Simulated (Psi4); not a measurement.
# wB97X-V/cc-pVDZ run of CBr2F2 (dibromodifluoromethane), part 2 of 2

Psi4 1.11. The steps go on from the part before.

### Step 3. The triplet at the same level

Input file input.dat:

```
memory 1600 mb

molecule molecule1 {
  0 3
  F
  C 1 1.324168
  F 2 1.324198 1 108.13847
  Br 2 1.933268 1 109.22914 3 118.76606
  Br 2 1.933222 1 109.22729 3 -118.76873
  symmetry c1
  no_reorient
  no_com
}

set basis cc-pVDZ
set reference uks
set puream true
set e_convergence 1e-09
set d_convergence 1e-08
set scf_type pk
set dft_radial_points 99
set dft_spherical_points 590
set maxiter 100

e_tot, wfn = energy("wb97x-v", return_wfn=True)
print_variables()
```

Started as:

```bash
$ psi4 input.dat output.dat -n 1
```

output.dat:

```text
Psi4 1.11 release

   => Loading Basis Set <=

    Name: CC-PVDZ
    Role: ORBITAL
    Keyword: BASIS

         ---------------------------------------------------------
                                   SCF
                              UKS Reference
                        1 Threads,   1525 MiB Core
         ---------------------------------------------------------

  ==> Geometry <==

    Molecular point group: c1
    Full point group: C1

    Geometry (in Angstrom), charge = 0, multiplicity = 3:

       Center              X                  Y                   Z               Mass
    ------------   -----------------  -----------------  -----------------  -----------------
         F           -0.000023159258    -0.552120491494    -1.724325503552    18.998403162730
         C           -0.000023159258    -0.552120491494    -0.400157503552    12.000000000000
         F           -0.000023159258    -1.810515014987     0.012084617595    18.998403162730
         BR           1.600115607441     0.326329301901     0.236558326011    78.918337600000
         BR          -1.600100935452     0.326392858033     0.236484237239    78.918337600000

  Running in c1 symmetry.

  Rotational constants: A =      0.10822  B =      0.03765  C =      0.03266 [cm^-1]
  Rotational constants: A =   3244.20618  B =   1128.58113  C =    979.01491 [MHz]
  Nuclear repulsion =  629.560193516965683

  Charge       = 0
  Multiplicity = 3
  Electrons    = 94
  Nalpha       = 48
  Nbeta        = 46

  ==> Algorithm <==

  SCF Algorithm Type is PK.
  DIIS enabled.
  MOM disabled.
  Fractional occupation disabled.
  Guess Type is SAD.
  Energy threshold   = 1.00e-09
  Density threshold  = 1.00e-08
  Integral threshold = 1.00e-12

  ==> Primary Basis <==

  Basis Set: CC-PVDZ
    Blend: CC-PVDZ
    Number of shells: 40
    Number of basis functions: 96
    Number of Cartesian functions: 103
    Spherical Harmonics?: true
    Max angular momentum: 2

  ==> DFT Potential <==

   => LibXC <=

    Version 7.1.2

   => Composite Functional: WB97X-V <=

    wB97X-V Hyb-GGA Exchange-Correlation Functional

    Deriv               =              1
    GGA                 =           TRUE
    Meta                =          FALSE

    Exchange Hybrid     =           TRUE
    MP2 Hybrid          =          FALSE

   => Exchange-Correlation Functionals <=

    1.0000   wB97X-V range-separated functional

   => Exact (HF) Exchange <=

    0.8330            HF,LR [omega = 0.3000]
    0.1670               HF

   => LibXC Density Thresholds  <==

    XC_HYB_GGA_XC_WB97X_V:  1.00E-14

   => VV10 Non-Local Parameters <=

    VV10 B              =     6.0000E+00
    VV10 C              =     1.0000E-02

   => Molecular Quadrature <=

    Radial Scheme          =       TREUTLER
    Pruning Scheme         =           NONE
    Nuclear Scheme         =       TREUTLER

    Blocking Scheme        =         OCTREE
    BS radius alpha        =              1
    Pruning alpha          =              1
    Radial Points          =             99
    Spherical Points       =            590
    Total Points           =         268021
    Total Blocks           =           2031
    Max Points             =            256
    Max Functions          =             96
    Weights Tolerance      =       1.00E-15

  ==> Integral Setup <==

  Using in-core PK algorithm.
   Calculation information:
      Number of atoms:                   5
      Number of AO shells:              40
      Number of primitives:            246
      Number of atomic orbitals:       103
      Number of basis functions:        96

      Integral cutoff                 1.00e-12
      Number of threads:                 1

  Performing in-core PK
  Using 32524488 doubles for integral storage.
  We computed 319614 shell quartets total.
  Whereas there are 336610 unique shell quartets.

  Computing range-separated integrals for PK
  We computed 319614 wK shell quartets total.
  Whereas there are 336610 wK unique shell quartets.

  ==> DiskJK: Disk-Based J/K Matrices <==

    J tasked:                  Yes
    K tasked:                  Yes
    wK tasked:                 Yes
    Omega:               3.000E-01
    Memory [MiB]:              648
    Schwarz Cutoff:          1E-12

  Cached 50.0% of DFT collocation blocks in 0.312 [GiB].

  Minimum eigenvalue in the overlap matrix is 1.0541939722E-02.
  Reciprocal condition number of the overlap matrix is 2.9203476442E-03.
    Using symmetric orthogonalization.

  ==> Pre-Iterations <==

  SCF Guess: Superposition of Atomic Densities via on-the-fly atomic UHF (no occupation information).

   -------------------------
    Irrep   Nso     Nmo
   -------------------------
     A         96      96
   -------------------------
    Total      96      96
   -------------------------

  ==> Iterations <==

                        Total Energy        Delta E     RMS |[F,P]|

   @UKS iter SAD: -5382.52949707742664   -5.38253e+03   0.00000e+00
   @UKS iter   1: -5385.08309099928010   -2.55359e+00   8.36044e-03 ADIIS/DIIS
   @UKS iter   2: -5385.20809401443330   -1.25003e-01   5.18920e-03 ADIIS/DIIS
   @UKS iter   3: -5385.28683941387862   -7.87454e-02   1.38480e-03 ADIIS/DIIS
   @UKS iter   4: -5385.29376926552595   -6.92985e-03   1.58594e-04 ADIIS/DIIS
   @UKS iter   5: -5385.29398434930044   -2.15084e-04   7.70802e-05 DIIS
   @UKS iter   6: -5385.29406386874143   -7.95194e-05   3.27453e-05 DIIS
   @UKS iter   7: -5385.29411578281815   -5.19141e-05   2.07578e-05 DIIS
   @UKS iter   8: -5385.29415375331791   -3.79705e-05   1.10243e-05 DIIS
   @UKS iter   9: -5385.29416540956936   -1.16563e-05   5.66692e-06 DIIS
   @UKS iter  10: -5385.29416845011292   -3.04054e-06   1.74972e-06 DIIS
   @UKS iter  11: -5385.29416863543975   -1.85327e-07   3.23333e-07 DIIS
   @UKS iter  12: -5385.29416863876668   -3.32693e-09   1.19270e-07 DIIS
   @UKS iter  13: -5385.29416863910410   -3.37423e-10   7.72347e-08 DIIS
   @UKS iter  14: -5385.29416863929964   -1.95541e-10   6.26714e-08 DIIS
   @UKS iter  15: -5385.29416863947517   -1.75532e-10   5.70504e-08 DIIS
   @UKS iter  16: -5385.29416863966253   -1.87356e-10   5.66319e-08 DIIS
   @UKS iter  17: -5385.29416863979804   -1.35515e-10   5.67220e-08 DIIS
   @UKS iter  18: -5385.29416863873303    1.06502e-09   5.58879e-08 DIIS
   @UKS iter  19: -5385.29416863246206    6.27097e-09   5.00390e-08 DIIS
   @UKS iter  20: -5385.29416862121798    1.12441e-08   4.11686e-08 DIIS
   @UKS iter  21: -5385.29416861147001    9.74796e-09   2.32428e-08 DIIS
   @UKS iter  22: -5385.29416861008940    1.38061e-09   1.87982e-08 DIIS
   @UKS iter  23: -5385.29416860929996    7.89441e-10   1.05858e-08 DIIS
   @UKS iter  24: -5385.29416860921538    8.45830e-11   5.56052e-09 DIIS
  Energy and wave function converged.

  ==> Post-Iterations <==

   Electrons on quadrature grid:
      Nalpha   =   47.9999999569 ; deviation = -4.313e-08
      Nbeta    =   45.9999999613 ; deviation = -3.868e-08
      Ntotal   =   93.9999999182 ; deviation = -8.181e-08

   @Spin Contamination Metric:   8.879313996E-03
   @S^2 Expected:                2.000000000E+00
   @S^2 Observed:                2.008879314E+00
   @S   Expected:                1.000000000E+00
   @S   Observed:                1.000000000E+00

    Orbital Energies [Eh]
    ---------------------

    Alpha Occupied:

       1A   -482.722110     2A   -482.721349     3A    -62.600272
       4A    -62.599525     5A    -56.407571     6A    -56.406791
       7A    -56.405021     8A    -56.404279     9A    -56.402899
      10A    -56.402163    11A    -24.818801    12A    -24.818786
      13A    -10.480957    14A     -8.856826    15A     -8.856063
      16A     -6.686198    17A     -6.685373    18A     -6.679515
      19A     -6.678767    20A     -6.671856    21A     -6.671140
      22A     -2.804504    23A     -2.804187    24A     -2.803700
      25A     -2.803391    26A     -2.798022    27A     -2.797251
      28A     -2.793196    29A     -2.792475    30A     -2.792286
      31A     -2.791563    32A     -1.439002    33A     -1.369469
      34A     -0.997522    35A     -0.953047    36A     -0.803325
      37A     -0.700670    38A     -0.680302    39A     -0.669754
      40A     -0.571452    41A     -0.555669    42A     -0.544379
      43A     -0.474498    44A     -0.473447    45A     -0.440627
      46A     -0.438383    47A     -0.424168    48A     -0.208485

    Alpha Virtual:

      49A      0.093815    50A      0.217833    51A      0.255475
      52A      0.460945    53A      0.492616    54A      0.517073
      55A      0.532200    56A      0.546974    57A      0.556156
      58A      0.566304    59A      0.572801    60A      0.580732
      61A      0.586908    62A      0.610240    63A      0.610319
      64A      0.612880    65A      0.617061    66A      0.670840
      67A      0.721209    68A      0.726962    69A      0.890940
      70A      0.909369    71A      0.909773    72A      1.039772
      73A      1.103415    74A      1.217472    75A      1.323781
      76A      1.328773    77A      1.358983    78A      1.383254
      79A      1.410785    80A      1.457434    81A      1.507414
      82A      1.764213    83A      1.802944    84A      1.885610
      85A      2.407752    86A      2.645836    87A      3.620215
      88A      3.628582    89A      3.630485    90A      3.651156
      91A      3.663484    92A      3.853853    93A      3.887705
      94A      4.045128    95A      4.152495    96A      4.159875

    Beta Occupied:

       1A   -482.720072     2A   -482.719334     3A    -62.598946
       4A    -62.598216     5A    -56.403788     6A    -56.403064
       7A    -56.403059     8A    -56.402341     9A    -56.401860
      10A    -56.401137    11A    -24.818557    12A    -24.818544
      13A    -10.469034    14A     -8.853710    15A     -8.852986
      16A     -6.680147    17A     -6.679425    18A     -6.676206
      19A     -6.675467    20A     -6.670162    21A     -6.669467
      22A     -2.799389    23A     -2.799197    24A     -2.798650
      25A     -2.798463    26A     -2.794164    27A     -2.793460
      28A     -2.790895    29A     -2.790182    30A     -2.789995
      31A     -2.789291    32A     -1.437099    33A     -1.368002
      34A     -0.964924    35A     -0.917107    36A     -0.790134
      37A     -0.694165    38A     -0.660526    39A     -0.650770
      40A     -0.572382    41A     -0.543169    42A     -0.520933
      43A     -0.449918    44A     -0.429198    45A     -0.412190
      46A     -0.398066

    Beta Virtual:

      47A     -0.176632    48A      0.074659    49A      0.128104
      50A      0.233546    51A      0.263094    52A      0.477818
      53A      0.513951    54A      0.536414    55A      0.554448
      56A      0.564510    57A      0.574852    58A      0.578890
      59A      0.589804    60A      0.591635    61A      0.604895
      62A      0.630289    63A      0.631558    64A      0.636068
      65A      0.641184    66A      0.684173    67A      0.742274
      68A      0.749264    69A      0.898458    70A      0.925921
      71A      0.945412    72A      1.055775    73A      1.111775
      74A      1.224291    75A      1.325563    76A      1.336707
      77A      1.380319    78A      1.390443    79A      1.421002
      80A      1.459908    81A      1.516269    82A      1.777793
      83A      1.811388    84A      1.899530    85A      2.408740
      86A      2.647420    87A      3.620192    88A      3.628486
      89A      3.631174    90A      3.651677    91A      3.665700
      92A      3.853921    93A      3.889106    94A      4.046906
      95A      4.155630    96A      4.162288

    Final Occupation by Irrep:
              A
    DOCC [    46 ]
    SOCC [     2 ]
    NA   [    48 ]
    NB   [    46 ]

  @UKS Final Energy: -5385.29416860921538

   => Energetics <=

    Nuclear Repulsion Energy =            629.5601935169656826
    One-Electron Energy =               -8747.2722433856179123
    Two-Electron Energy =                2893.9589774831379145
    DFT Exchange-Correlation Energy =    -161.9285243474228650
    Empirical Dispersion Energy =           0.0000000000000000
    VV10 Nonlocal Energy =                  0.3874281237228037
    Total Energy =                      -5385.2941686092144664

  UHF NO Occupations:
  HONO-2 :   46  A 1.9983494
  HONO-1 :   47  A 1.0000000
  HONO-0 :   48  A 1.0000000
  LUNO+0 :   49  A 0.0016506
  LUNO+1 :   50  A 0.0015626
  LUNO+2 :   51  A 0.0006961
  LUNO+3 :   52  A 0.0002168

Computation Completed

Properties will be evaluated at   0.000000,   0.000000,   0.000000 [a0]

Properties computed using the SCF density matrix

 Multipole Moments:

 ------------------------------------------------------------------------------------
     Multipole            Electronic (a.u.)      Nuclear  (a.u.)        Total (a.u.)
 ------------------------------------------------------------------------------------

 L = 1.  Multiply by 2.5417464519 to convert [e a0] to [Debye]
 Dipole X            :         -0.0067829           -0.0000799           -0.0068628
 Dipole Y            :          3.3424055           -3.2714313            0.0709741
 Dipole Z            :          2.4222651           -2.3708944            0.0513708
 Magnitude           :                                                    0.0878828

 ------------------------------------------------------------------------------------

	total time  =        188 seconds =       3.13 minutes

  Variable Map:
  ----------------------------------------------------------------------------
  "CURRENT ENERGY"              =>   -5385.294168609215
  "CURRENT REFERENCE ENERGY"    =>   -5385.294168609215
  "DD SOLVATION ENERGY"         =>       0.000000000000
  "DFT FUNCTIONAL TOTAL ENERGY" =>   -5385.294168609214
  "DFT TOTAL ENERGY"            =>   -5385.294168609214
  "DFT VV10 ENERGY"             =>       0.387428123723
  "DFT XC ENERGY"               =>    -161.928524347423
  "GRID ELECTRONS ALPHA"        =>      47.999999956869
  "GRID ELECTRONS BETA"         =>      45.999999961318
  "GRID ELECTRONS TOTAL"        =>      93.999999918187
  "NUCLEAR REPULSION ENERGY"    =>     629.560193516966
  "ONE-ELECTRON ENERGY"         =>   -8747.272243385618
  "PCM POLARIZATION ENERGY"     =>       0.000000000000
  "PE ENERGY"                   =>       0.000000000000
  "SCF ITERATION ENERGY"        =>   -5385.294168609215
  "SCF ITERATIONS"              =>      24.000000000000
  "SCF TOTAL ENERGY"            =>   -5385.294168609215
  "TWO-ELECTRON ENERGY"         =>    2893.958977483138
  "XC GRID RADIAL POINTS"       =>      99.000000000000
  "XC GRID SPHERICAL POINTS"    =>     590.000000000000
  "XC GRID TOTAL POINTS"        =>  268021.000000000000

  Array Variable Map:
  ----------------------------------------------------------------------------
  "CURRENT DIPOLE"              =>      -0.006862814491 ... 0.051370754340 1 by 3
  "SCF DIPOLE"                  =>      -0.006862814491 ... 0.051370754340 1 by 3
  "SCF TOTAL ENERGIES"          =>   -5382.529497077427 ... -5385.294168609215 1 by 25

    Psi4 run time: 0:03:07.82
```

It took 3.2 min on 1 thread of Intel Xeon Platinum 8488C (Sapphire Rapids), shared host; peak memory 0.98 GiB.

### Step 4. What came out

What follows sums up all 2 parts.

Level: wB97X-V/cc-pVDZ.

```
                                        quantity           value
                           singlet: total energy  -5385.49206 Eh
                          singlet: dipole moment          0.35 D
                            singlet: HOMO energy       -10.83 eV
                            singlet: LUMO energy         0.80 eV
                          singlet: HOMO–LUMO gap        11.63 eV
                           triplet: total energy  -5385.29417 Eh
                          triplet: dipole moment          0.22 D
     triplet: HOMO energy (highest over α and β)        -5.67 eV
      triplet: LUMO energy (lowest over α and β)        -4.81 eV
                                   triplet: ⟨S²⟩           2.009
vertical energy of the triplet above the singlet        5.385 eV
```

In words: At this shape the triplet lies 5.38 eV (124 kcal/mol) above the singlet. At wB97X-V/cc-pVDZ: The measured dipole moment is 0.66 D (NIST CCCBDB); the computed value is 0.31 D (47 %) too low.
